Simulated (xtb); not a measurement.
**GFN2-xTB run of Si3NH8O (SMILES [SiH2]O[SiH2]N[SiH3])**

Aim: a geometry optimisation of Si3NH8O. 

Program for the calculation: xtb 6.7.1 later snapshot.

4 further runs of the same task are left out: 4 set aside as unsound or not needed.

### Step 1. The structure to begin with

Si3NH8O: 13 atoms, total charge 0, spin state doublet. SMILES: `[SiH2]O[SiH2]N[SiH3]`. The shape is that of a GFN2-xTB optimisation. This is one conformer, not always the lowest. The run starts from this shape.

Bond lengths: Si1–O2 1.623 Å, O2–Si3 1.614 Å, Si3–N4 1.731 Å, N4–Si5 1.729 Å, Si1–H6 1.458 Å, Si1–H7 1.457 Å, Si3–H8 1.461 Å, Si3–H9 1.461 Å, N4–H10 1.005 Å, Si5–H11 1.465 Å, Si5–H12 1.465 Å, Si5–H13 1.469 Å. Some angles: Si1–O2–Si3 154.4°, O2–Si3–N4 110.4°, Si3–N4–Si5 130.2°, O2–Si1–H6 109.9°, O2–Si1–H7 108.0°, O2–Si3–H8 104.2°, O2–Si3–H9 107.5°, N4–Si3–H8 112.0°, N4–Si3–H9 107.7°, Si3–N4–H10 114.2°.

### Step 2. A structure relaxation at GFN2-xTB

coord reads:

```
$coord
     -3.290447819982      0.688597302552      3.392757592369  si
     -1.916427954767     -1.695103231051      2.038560954201  o
      0.280038514408     -3.040096902992      0.406366705840  si
      2.066887948809     -0.796254999872     -1.164978361309  n
      1.225922028828      2.149733542113     -2.300212433417  si
     -1.432204532593      2.178306201117      4.776811903307  h
     -4.717946934524      2.049785927382      1.471491938724  h
     -1.087405103893     -4.681153966878     -1.343066151294  h
      1.945208483645     -4.348127531935      2.176888906524  h
      3.829170943590     -1.363399604395     -1.590790348971  h
      3.310573403209      2.914921444496     -3.952645648573  h
     -1.155302963551      1.988842259862     -3.701992375403  h
      0.941915089558      3.953949559599     -0.209173784735  h
$end
```

On the command line:

```console
$ xtb coord --uhf 1 --gfn 2 --opt vtight -P 1 > coord.out 2> xtb.err
```

What it wrote:

```text
* xtb version 6.7.1
[...]
          :  # basis functions                  46          :
[...]
          :  # electrons                        31          :
[...]
          :  Hamiltonian                  GFN2-xTB          :
[...]
          :  net charge                          0          :
          :  unpaired electrons                  1          :
[...]
   *** convergence criteria satisfied after 14 iterations ***
[...]
   *** GEOMETRY OPTIMIZATION CONVERGED AFTER 10 ITERATIONS ***
[...]
   *** convergence criteria satisfied after 3 iterations ***
[...]
         ::                     SUMMARY                     ::
         :::::::::::::::::::::::::::::::::::::::::::::::::::::
         :: total energy             -16.353841101233 Eh    ::
         :: gradient norm              0.000070269210 Eh/a0 ::
         :: HOMO-LUMO gap              2.440323708996 eV    ::
         ::.................................................::
         :: SCC energy               -16.497727936023 Eh    ::
         :: -> isotropic ES            0.068117989910 Eh    ::
         :: -> anisotropic ES         -0.000243544909 Eh    ::
         :: -> anisotropic XC          0.002477826817 Eh    ::
         :: -> dispersion             -0.011313495634 Eh    ::
         :: repulsion energy           0.143886834791 Eh    ::
         :: add. restraining           0.000000000000 Eh    ::
         :: total charge               0.000000000000 e     ::
         :::::::::::::::::::::::::::::::::::::::::::::::::::::
[...]
        16        1.0000           -0.2749571              -7.4820 (HOMO)
        17                         -0.1852769              -5.0416 (LUMO)
[...]
     #   Z          covCN         q      C6AA      α(0)
     1  14          2.677     0.408   179.125    29.393
     2   8          1.540    -0.456    22.049     6.334
     3  14          3.579     0.556    97.059    18.942
     4   7          2.500    -0.453    31.941     8.393
     5  14          3.656     0.492    97.665    18.945
     6   1          0.920    -0.075     4.769     3.415
     7   1          0.920    -0.076     4.805     3.428
     8   1          0.919    -0.098     5.488     3.664
     9   1          0.919    -0.104     5.719     3.740
    10   1          0.862     0.141     1.460     1.893
    11   1          0.918    -0.116     6.179     3.888
    12   1          0.918    -0.108     5.871     3.790
    13   1          0.917    -0.110     5.930     3.809
[...]
molecular dipole:
                 x           y           z       tot (Debye)
 q only:       -0.124       0.188       0.141
   full:        0.307       0.090      -0.145       0.894
molecular quadrupole (traceless):
[...]
          | TOTAL ENERGY              -16.353841101233 Eh   |
          | GRADIENT NORM               0.000070269210 Eh/α |
          | HOMO-LUMO GAP               2.440323708996 eV   |
           -------------------------------------------------
[...]
```

Standard error:

```text
normal termination of xtb
```

Wall time 0.078 s (1 thread of Arm Neoverse V2, shared host).

The path in brief:

```tsv
step	energy from the first frame kept (eV)
0	0.0000
1	-0.0001
2	-0.0003
3	-0.0006
4	-0.0007
5	-0.0007
6	-0.0007
7	-0.0007
8	-0.0008
9	-0.0008
```

After the run. Bond lengths: Si1–O2 1.623 Å, O2–Si3 1.613 Å, Si3–N4 1.731 Å, N4–Si5 1.729 Å, Si1–H6 1.458 Å, Si1–H7 1.457 Å, Si3–H8 1.461 Å, Si3–H9 1.460 Å, N4–H10 1.005 Å, Si5–H11 1.464 Å, Si5–H12 1.465 Å, Si5–H13 1.469 Å. Some angles: Si1–O2–Si3 155.2°, O2–Si3–N4 110.5°, Si3–N4–Si5 129.9°, O2–Si1–H6 109.4°, O2–Si1–H7 108.4°, O2–Si3–H8 104.4°, O2–Si3–H9 107.2°, N4–Si3–H8 111.8°, N4–Si3–H9 107.8°, Si3–N4–H10 114.3°.

### Step 3. What came out

Level: GFN2-xTB.

```
                      quantity          value
       total energy at the end   -16.35384 Eh
                 dipole moment         0.89 D
   HOMO energy (partly filled)       -7.48 eV
                   LUMO energy       -5.04 eV
             dispersion energy  -29.70 kJ/mol
mean polarisability (D4 model)    109.6 bohr³
```

What this shows: At the final geometry: Bond lengths: Si1–O2 1.623 Å, O2–Si3 1.613 Å, Si3–N4 1.731 Å, N4–Si5 1.729 Å, Si1–H6 1.458 Å, Si1–H7 1.457 Å, Si3–H8 1.461 Å, Si3–H9 1.460 Å, N4–H10 1.005 Å, Si5–H11 1.464 Å, Si5–H12 1.465 Å, Si5–H13 1.469 Å. Some angles: Si1–O2–Si3 155.2°, O2–Si3–N4 110.5°, Si3–N4–Si5 129.9°, O2–Si1–H6 109.4°, O2–Si1–H7 108.4°, O2–Si3–H8 104.4°, O2–Si3–H9 107.2°, N4–Si3–H8 111.8°, N4–Si3–H9 107.8°, Si3–N4–H10 114.3°. The optimisation took 10 steps and changed the energy by -0.001 eV. Mulliken charges run from -0.46 on O2 to +0.56 on Si3.
